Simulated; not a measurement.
**In2O3: a closer look at a trial structure**

Aim: for this structure of In2O3, see whether it has a gap, which orbitals make up the states near it and how charge is shared, tighten the relaxation and compute its phonons.

Method: DFT PBE, scalar-relativistic, plane waves, PAW.

1 further run of the same task is left out (set aside as unsound or not needed).

## Step 1: Starting point

Symmetry: R3m, No. 160, trigonal system. The conventional cell has a = 3.549 Å, b = 3.549 Å, c = 19.176 Å, α = 90.00°, β = 90.00°, γ = 120.00°. In (site symmetry 3m) is surrounded by 5 O at 2.06 to 2.23 Å. Around In (site symmetry 3m) lie 6 O at 2.25 to 2.31 Å. Around O (site symmetry 3m) lie 3 In at 2.06 Å. O (site symmetry 3m) is surrounded by 4 In at 2.23 to 2.25 Å. Around O (site symmetry 3m) lie 4 In at 2.17 to 2.31 Å.

Coordinates:

```
In O
1.0
     1.77444    1.02447    6.39204
    -1.77444    1.02447    6.39204
     0.00000   -2.04895    6.39204
In O
2 3
Direct
  0.36840 0.36840 0.36841
  0.87057 0.87057 0.87057
  0.02664 0.02664 0.02664
  0.25224 0.25224 0.25224
  0.48141 0.48141 0.48141
```

The cell was relaxed beforehand at this level, from a generated guess; it is a trial structure. At a tolerance of 0.02 Å it has space group R3m (No. 160); it has 13.94 Å³/atom, an uncorrected energy of -1.46 eV/atom over the elements.

## Step 2: Electronic structure at the relaxed geometry

input.yaml reads:

```yaml
crystal:
  lattice:
    - [1.774439509, 1.0244731115, 6.3920353027]
    - [-1.774439509, 1.0244731115, 6.3920353027]
    - [0.0, -2.048946273, 6.3920352947]
  atoms:
    - { symbol: In, position: [0.368405, 0.368405, 0.368405] }
    - { symbol: In, position: [0.870575, 0.870575, 0.870575] }
    - { symbol: O, position: [0.026636, 0.026636, 0.026636] }
    - { symbol: O, position: [0.252241, 0.252241, 0.252241] }
    - { symbol: O, position: [0.481411, 0.481411, 0.481411] }
basis:
  ecutwfc: 420
kpoints:
  mp_grid: { grid: [12, 12, 12] }
  band_path:
    path:
      - [[0.0, 0.0, 0.0], [-0.5, -0.5, -0.5], [-0.5, -0.18379171, -0.81620829]]
      - [[-0.18379171, 0.18379171, -0.5], [0.0, 0.0, -0.5], [0.0, 0.0, 0.0], [0.0, 0.34189585, -0.34189585]]
      - [[-0.34189585, 0.0, -0.65810415], [-0.5, 0.0, -0.5], [0.0, 0.0, 0.0]]
    npoints: 14
hamiltonian:
  xc: pbe
scf:
  occupations: { method: gaussian, width: 0.02 }
  n_extra_bands: 12
output:
  forces: true
  stress: true
  eigenvalues: true
  populations: true
  dos: { projected: true, de: 0.02, nscf_kmesh: { grid: [18, 18, 18] } }
  bader: true
  write_density: true
  write_potential: true
  elf: true
  volumetric_format: npy
```

Launch:

```sh
$ dft run input.yaml --threads 1 --pin off --max-ram 3072MiB --backend cpu --events-out ev --progress --plain --runs-dir out
```

Output:

```text
Warning: RAYON_NUM_THREADS=1 ignored (pool sized by the plan → 1); use --threads N
basis.fft_grid_basis auto: the FFT boxes are laid along the combinations [[1, -1, 0], [0, 1, 0], [0, -1, 1]] of the cell's own vectors, 3.549, 6.712 and 3.549 Å long. The dense box has 24×45×24 points. Along the cell's own vectors, as sized, it would have 45×45×45, 3.52 times as many. Of the 6 symmetry operations that the crystal satisfies within crystal.symmetry.tolerance (time reversal apart; of a slab, those that keep its plane) the dense box along the cell's own vectors carries 6, and the one as laid loses 4 of those. basis.fft_grid_basis: typed keeps the cell's own vectors: state it where this run's energies or levels are differenced outside the engine with another run's, or held beside a run that keeps those vectors. Those combinations have planes normal to reciprocal vector 3, as the cell's own vectors have. Each planar average written beside output.write_density, output.write_potential has a row for each plane of the box: 24. The volumetric files lie along those combinations, not along the cell's own vectors: a cube or XSF file states them, and fields.json those of NumPy files.
scf.n_extra_bands = 12 over 22 filled bands (N_el = 44.0): the run solves 34 bands
Engine: dft, x86_64-unknown-linux-gnu
Pseudopotentials: kind: paw
Pseudopotential: In, paw, valence charge 13, recommended cutoff 420 eV (normal), In.paw
Pseudopotential: O, paw, valence charge 6, recommended cutoff 420 eV (normal), O.paw
Functional definition: PBE
  parameter kappa = 0.804
  parameter beta = 0.06672455060314922
  exchange = pbe_x(kappa = kappa, mu = beta*pi^2/3)
  correlation = pbe_c(beta = beta)
Crystal: 5 atoms, lattice volume = 69.719 Å³
Basis set: ecut = 420 eV, 1335 PW (Γ), FFT grids on a1−a2, a2, −a2+a3, exchange–correlation on 48×90×48 points (8 copies of the dense FFT grid, shifted against one another)
Bands: 34, of which v1, the nominal top of the filled ones, is band 22 counted from 1 (21 counted from 0)
Symmetry: 6 space group operations
Space group: R3m (ITA 160), of the structure as read, at distance tolerance 4.1e-5 Å
k-points: 189 of 1728 (time reversal used)
Non-local potential: In, projectors of the file, l = 0: 2, l = 1: 2, l = 2: 2, l = 3: 2
Non-local potential: O, projectors of the file, l = 0: 2, l = 1: 2, l = 2: 1
PAW form: soft (Blöchl's): semilocal exchange-correlation on the pseudo side does not see the compensation charge
PAW one-centre angular grid: In, 590 points (default); XC on 64 Gauss nodes
PAW one-centre angular grid: O, 110 points (default); XC on 64 Gauss nodes
Initial density: superposition of atomic densities (neutral atoms: chi_scale 0, normalization atom), corrected by the library's trained network
Initial wavefunctions: pseudopotential atomic-orbital guess
Functional: x = pbe(κ = 0.804, μ = 0.2195149727645171), c = pbe(β = 0.06672455060314922)
SCF iter   1: F=—  HF=-12897.909768 eV  |F-HF|=—  |Δ(HF+E_count)|=         —  Δρ=2.03e-3  dr2=5.37e-3  ethr=1.77e-3  ⟨swp⟩=6.1  Hψ=28224  notcnv=0  defer=151
preconditioner: auto → Resta (q_TF=auto, 2.527 Å⁻¹)  ε∞=3.3  [insulator: Δε(μ)=0.446 eV  Ē_g=19.305 eV  σ=0.020 eV  W_gap=1.00  n_scr=22 (ndim 8)  ℏωp=29.5 eV  f_vac=0.042  D(μ)=0.00/eV (n_scr^D=0)  ε∞_Penn≈3.3]
SCF iter   2: F=—  HF=-12897.909233 eV  |F-HF|=—  |Δ(HF+E_count)|=   5.35e-4  Δρ=9.66e-4  dr2=8.45e-4  ethr=1.22e-5  ⟨swp⟩=2.1  Hψ=10979  notcnv=0  defer=1041
SCF iter   3: F=—  HF=-12897.909270 eV  |F-HF|=—  |Δ(HF+E_count)|=   3.75e-5  Δρ=4.40e-4  dr2=2.32e-4  ethr=1.92e-6  ⟨swp⟩=2.0  Hψ=7420  notcnv=0  defer=1041
SCF iter   4: F=—  HF=-12897.909288 eV  |F-HF|=—  |Δ(HF+E_count)|=   1.74e-5  Δρ=1.77e-4  dr2=1.59e-5  ethr=5.27e-7  ⟨swp⟩=2.0  Hψ=6864  notcnv=0  defer=1041
SCF iter   5: F=—  HF=-12897.909274 eV  |F-HF|=—  |Δ(HF+E_count)|=   1.34e-5  Δρ=7.34e-5  dr2=2.78e-6  ethr=3.62e-8  ⟨swp⟩=2.0  Hψ=9468  notcnv=0  defer=1041
SCF iter   6: F=—  HF=-12897.909277 eV  |F-HF|=—  |Δ(HF+E_count)|=   2.96e-6  Δρ=2.12e-5  dr2=3.39e-7  ethr=6.33e-9  ⟨swp⟩=2.0  Hψ=7484  notcnv=0  defer=1041
SCF iter   7: F=-12897.909278 eV  HF=-12897.909278 eV  |F-HF|=1.62e-8  |Δ(HF+E_count)|=   5.34e-7  Δρ=4.25e-6  dr2=1.72e-8  ethr=2.27e-10  ⟨swp⟩=13.3  Hψ=48688  notcnv=0
SCF 1 converged in 7 iterations: F = -12897.909278 eV  dr2 = 1.72e-8
NSCF: frozen V_eff on 101 k-points
NSCF: frozen V_eff on 580 k-points
SCF converged after 7 iterations
Free energy (F): -12897.909278 eV
Harris-Foulkes:  -12897.909278 eV  (|F-HF|=1.62e-8)
Internal energy: -12897.909278 eV  (E = F + TS)
E sigma→0 (E₀):  -12897.909278 eV
Fermi energy:    8.081487 eV
--- Per-component energies (eV) ---
  E_band       = -37.430085
  E_kinetic    = 1012.467548
  E_local      = -3127.977448  (includes V_loc(G=0)·N_el)
  E_nonlocal   = 886.306647
  E_hartree    = 1199.263741
  E_xc         = -647.711956
  E_vxc        = -476.272891  (∫ρ·V_xc dr)
  E_paw        = -8795.078197  (= ΣΔE_a)
  E_vpaw       = -730.490647  (= ΣTr[D̂ρ^β])
  E_aug_tail   = 0.007302  (compensation charges beyond the density's cutoff)
  E_ewald      = -3425.186916
  E_smearing   = -0.000000  (= −TS)
  E_closure    = 0.000000  (closes the sum)
  Σ components = -12897.909278   (vs F -12897.909278, Δ=0.00e0)
--- Forces (eV/Å), atoms counted from 1 ---
  atom   1  In     0.00000000    -0.00000000     0.00270766
  atom   2  In    -0.00000000     0.00000000    -0.00322113
  atom   3  O      0.00000000     0.00000000    -0.00040353
  atom   4  O      0.00000000     0.00000000    -0.00211394
  atom   5  O     -0.00000000    -0.00000000     0.00303989
  max |Σ_I F_I| component: 8.95e-6 eV/Å
--- Stress (GPa, compression-positive) ---
       -0.010082       0.000000      -0.000000
        0.000000      -0.010082      -0.000000
       -0.000000      -0.000000       0.001746
  P = ⅓ Tr σ = -0.0061 GPa (-0.061 kbar)
--- Band table (eV; the first three rows and the last of 189) ---
  k-point 0: bands = ["-9.8533", "-9.1184", "-7.9984", "-4.9421", "-4.9421", "-4.6136", "-4.5775", "-4.5775", "-4.3587", "-4.3587", "-4.2925", "-4.2925", "-3.6836", "4.2627", "4.9706", "6.3111", "6.3111", "7.0394", "7.0394", "7.3017", "7.3017", "7.5383", "8.3189", "12.3536", "13.7741", "18.3869", "18.3869", "18.6777", "19.2065", "19.2065", "21.9658", "22.9619", "24.0257", "24.0257"]
  k-point 1: bands = ["-9.8291", "-9.0892", "-8.0348", "-4.9236", "-4.9170", "-4.6049", "-4.5653", "-4.5235", "-4.3635", "-4.3563", "-4.2956", "-4.2925", "-3.6810", "4.1505", "4.9624", "6.2152", "6.2755", "6.5102", "6.9009", "7.2234", "7.3750", "7.5319", "8.9217", "12.4364", "13.9297", "17.9767", "18.5223", "18.5308", "18.9011", "19.3343", "22.0652", "22.7394", "24.0969", "24.3032"]
  k-point 2: bands = ["-9.7646", "-9.0068", "-8.1296", "-4.8625", "-4.8474", "-4.5679", "-4.5357", "-4.4398", "-4.3763", "-4.3465", "-4.3031", "-4.2444", "-3.6773", "3.8122", "4.9392", "5.6101", "5.9678", "6.3056", "6.6194", "7.0646", "7.4748", "7.5139", "9.9043", "12.6431", "14.3295", "17.1812", "17.8675", "18.7946", "18.8928", "19.6708", "21.2077", "23.0188", "24.1616", "24.2137"]
  k-point 188: bands = ["-9.8161", "-9.0215", "-8.2365", "-4.9405", "-4.9405", "-4.5579", "-4.5579", "-4.4973", "-4.3565", "-4.3565", "-4.3181", "-4.3181", "-3.6317", "4.0698", "5.6191", "6.0310", "6.3844", "6.3844", "6.9423", "6.9423", "7.3230", "7.3230", "10.6408", "10.8016", "13.6984", "18.2981", "18.4149", "18.4149", "19.3609", "19.3609", "23.0493", "23.0493", "23.2564", "24.3334"]
--- Löwdin populations: 5 sites ---
  site symbol       q [e]
     0     In     11.8401
     1     In     11.8608
     2      O      6.7503
     3      O      6.7156
     4      O      6.7106
  spilling = 0.002785 (of n_electrons = 44.000000)
--- Bader charges: 5 sites ---
  site symbol  charge [e]  shift [e]
     0     In      1.8202     0.0035
     1     In      1.8118     0.0012
     2      O     -1.2321     0.0033
     3      O     -1.1988     0.0004
     4      O     -1.2012     0.0006
  estimated error of the sums over rays = 3.8e-4 e
```

It took 100 s on 1 thread of Intel Xeon 6975P-C (Granite Rapids), shared host; peak memory 1 GiB.

By site:

```csv
atom,Löwdin electrons,Bader charge (e),Bader volume (Å³)
In1,11.84,+1.82,13.7
In2,11.86,+1.81,13.7
O3,6.75,-1.23,14.0
O4,6.72,-1.20,13.8
O5,6.71,-1.20,14.5
```

bands.tsv at the labelled points (eV, zero at the valence-band top; the bands nearest the gap):

```tsv
point	band 19	band 20	band 21	band 22	band 23	band 24	band 25
Γ	-0.81	-0.54	-0.54	-0.31	0.47	4.51	5.93
T	-0.90	-0.90	-0.52	-0.52	2.80	2.96	5.85
H2	-1.90	-1.05	-0.51	-0.02	5.69	6.90	7.25
H0	-1.90	-1.05	-0.51	-0.02	5.69	6.90	7.25
L	-1.69	-1.05	-0.33	-0.20	4.98	5.62	6.25
Γ	-0.81	-0.54	-0.54	-0.31	0.47	4.51	5.93
S0	-1.91	-1.00	-0.57	-0.03	5.71	6.95	7.26
S2	-1.91	-1.00	-0.57	-0.03	5.71	6.95	7.26
F	-1.65	-1.04	-0.25	-0.22	5.12	5.55	6.49
Γ	-0.81	-0.54	-0.54	-0.31	0.47	4.51	5.93
```

Highest filled and lowest empty level along the path:

```
distance (1/Å)  highest filled (eV)  lowest empty (eV)
          0.00                -0.31               0.47
          0.14                -0.54               0.95
          0.28                -0.53               1.71
          0.42                -0.52               2.49
          0.65                -0.45               2.91
          0.97                -0.20               3.71
          1.29                -0.05               4.98
          1.61                -0.02               5.69
          1.75                -0.08               5.69
          1.94                -0.17               5.44
          2.12                -0.22               5.10
          2.34                -0.21               4.95
          2.63                -0.25               3.88
          2.93                -0.33               2.20
          3.22                -0.31               0.62
          3.56                -0.32               1.58
          3.90                -0.35               3.70
          4.25                -0.20               5.44
          4.51                -0.03               5.71
          4.67                 0.00               5.56
          4.83                -0.07               5.32
          4.99                -0.18               5.15
          5.22                -0.25               4.99
          5.53                -0.29               3.69
          5.83                -0.40               1.86
          6.14                -0.31               0.47
```

Counts of states by energy window (eV from the valence-band top), total and by projection:

| from | to | total | In 5s | In 5p | O 2p |
| --- | --- | --- | --- | --- | --- |
| -5 | -4 | 1.86 | 0.54 | 0.08 | 1.14 |
| -4 | -3 | 2.06 | 0.24 | 0.28 | 1.44 |
| -3 | -2 | 3.85 | 0.09 | 0.57 | 3.02 |
| -2 | -1 | 3.71 | 0.03 | 0.34 | 3.21 |
| -1 | 0 | 5.48 | 0.02 | 0.12 | 5.16 |
| 0 | 1 | 0.01 | 0.00 | 0.00 | 0.00 |
| 1 | 2 | 0.08 | 0.03 | 0.01 | 0.02 |
| 2 | 3 | 0.23 | 0.07 | 0.04 | 0.07 |
| 3 | 4 | 0.48 | 0.14 | 0.10 | 0.16 |
| 4 | 5 | 1.18 | 0.44 | 0.21 | 0.37 |
| 5 | 6 | 1.71 | 0.71 | 0.34 | 0.48 |

Below -5 eV lie 27 or so more states.

The maps below are laid out on this run's own conventional cell (a, b, c = 3.549, 3.549, 19.176 Å).

Density in a lattice plane of the grid's cell (edges 3.55 and 19.18 Å, at 0.000 of the third edge), which holds In and O.

Ten even steps from '0' (0.02 e/Å³) to '9' (8.02 e/Å³):
```
000000
410001
820002
000000
000000
000000
000000
000000
000000
610001
200000
410001
920002
000000
920002
000000
000000
000000
410001
310001
```
Columns run along the first of these edges and rows up along the second, over one cell in 6 and 20 even steps from the bottom left corner. Atoms in the plane (fractional): In at (1.00, 0.37), In at (0.00, 0.87), O at (0.00, 0.03), O at (0.00, 0.25), O at (0.00, 0.48).

ELF in the same plane.

Ten even steps from '0' (0.01) to '9' (0.85):
```
001310
121412
021112
113531
000000
001110
000100
003430
101110
891129
981018
121212
021512
530003
392029
521112
003530
100100
991219
991119
```
Columns run along the first of these edges and rows up along the second, over one cell in 6 and 20 even steps from the bottom left corner. Atoms in the plane (fractional): In at (1.00, 0.37), In at (0.00, 0.87), O at (0.00, 0.03), O at (0.00, 0.25), O at (0.00, 0.48).

Both are smooth fields of the valence electrons: close to the nuclei they are not physical.

Outside the cores ELF peaks at 0.86 beside O, off the lines to its neighbours, 0.7 Å from O; 0.86 in the shell around O, 0.6 Å from O.

[end of part 1 of 3]
